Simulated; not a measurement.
# Ag2PdO2: the cost of one run

Computed with an electronic-structure code (DFT PBE+D3(BJ), scalar-relativistic, plane waves, PAW, unless a step's input says otherwise).

## Step 1: The system as given

The structure is orthorhombic, space group Pmmm (No. 47). Conventional cell: a = 3.008 Å, b = 4.555 Å, c = 19.819 Å, α = 90.00°, β = 90.00°, γ = 90.00°. Ag (site symmetry mm2) has 2 O at 2.28 Å as nearest neighbours. Around O (site symmetry mm2) lie 2 Pd at 2.03 Å and 2 Ag at 2.28 Å. Around Pd (site symmetry mmm) lie 4 O at 2.03 Å.

As a file:

```cif
data_structure
_symmetry_space_group_name_H-M 'P 1'
_symmetry_Int_Tables_number 1
_cell_length_a 3.0080
_cell_length_b 4.5552
_cell_length_c 19.8193
_cell_angle_alpha 90.000
_cell_angle_beta 90.000
_cell_angle_gamma 90.000
_cell_volume 271.57
loop_
_atom_site_label
_atom_site_type_symbol
_atom_site_fract_x
_atom_site_fract_y
_atom_site_fract_z
_atom_site_occupancy
Ag1 Ag 0.00000 0.00000 0.42888 1
O1 O 0.00000 0.50000 0.43143 1
Pd1 Pd 0.50000 0.50000 0.50000 1
O2 O 0.00000 0.50000 0.56857 1
Ag2 Ag 0.00000 0.00000 0.57112 1
```

Free-standing sheet.

## Step 2: Relaxing the sheet and its cell in the plane

File input.yaml:

```yaml
crystal:
  lattice:
    - [3.00804, 0.0, 0.0]
    - [0.0, 4.55524, 0.0]
    - [0.0, 0.0, 19.81926103]
  atoms:
    - { symbol: Ag, position: [0.0, 0.0, 0.4288757279] }
    - { symbol: O, position: [0.0, 0.5, 0.4314326532] }
    - { symbol: Pd, position: [0.5, 0.5, 0.5] }
    - { symbol: O, position: [0.0, 0.5, 0.5685673468] }
    - { symbol: Ag, position: [0.0, 0.0, 0.5711242721] }
basis:
  ecutwfc: 420.0
  fft_grid_basis: typed
kpoints:
  mp_grid: { grid: [11, 7, 1] }
hamiltonian:
  xc: pbe
  dispersion: d3bj
  pseudopotentials: { kind: paw }
scf:
  occupations: { method: gaussian, width: 0.05 }
output:
  forces: true
  eigenvalues: true
  stress: true
efield:
  axis: 3
  dipole_correction: true
  ramp_width: 0.04
relax:
  adjacent_minimum: "off"
  f_tol: 0.02
  max_steps: 60
  cell: { fix: [c, alpha, beta], stress_tol: 0.05 }
```

Started as:

```console
$ dft run input.yaml --threads 1 --pin off --max-ram 2211MiB --backend cpu --events-out ev --progress --plain --runs-dir out
```

**Question.** How long does this run take on 1 thread of Arm Neoverse V2, shared host, and how much memory does it need?

About 4 min, with a peak of 0.55 GiB.
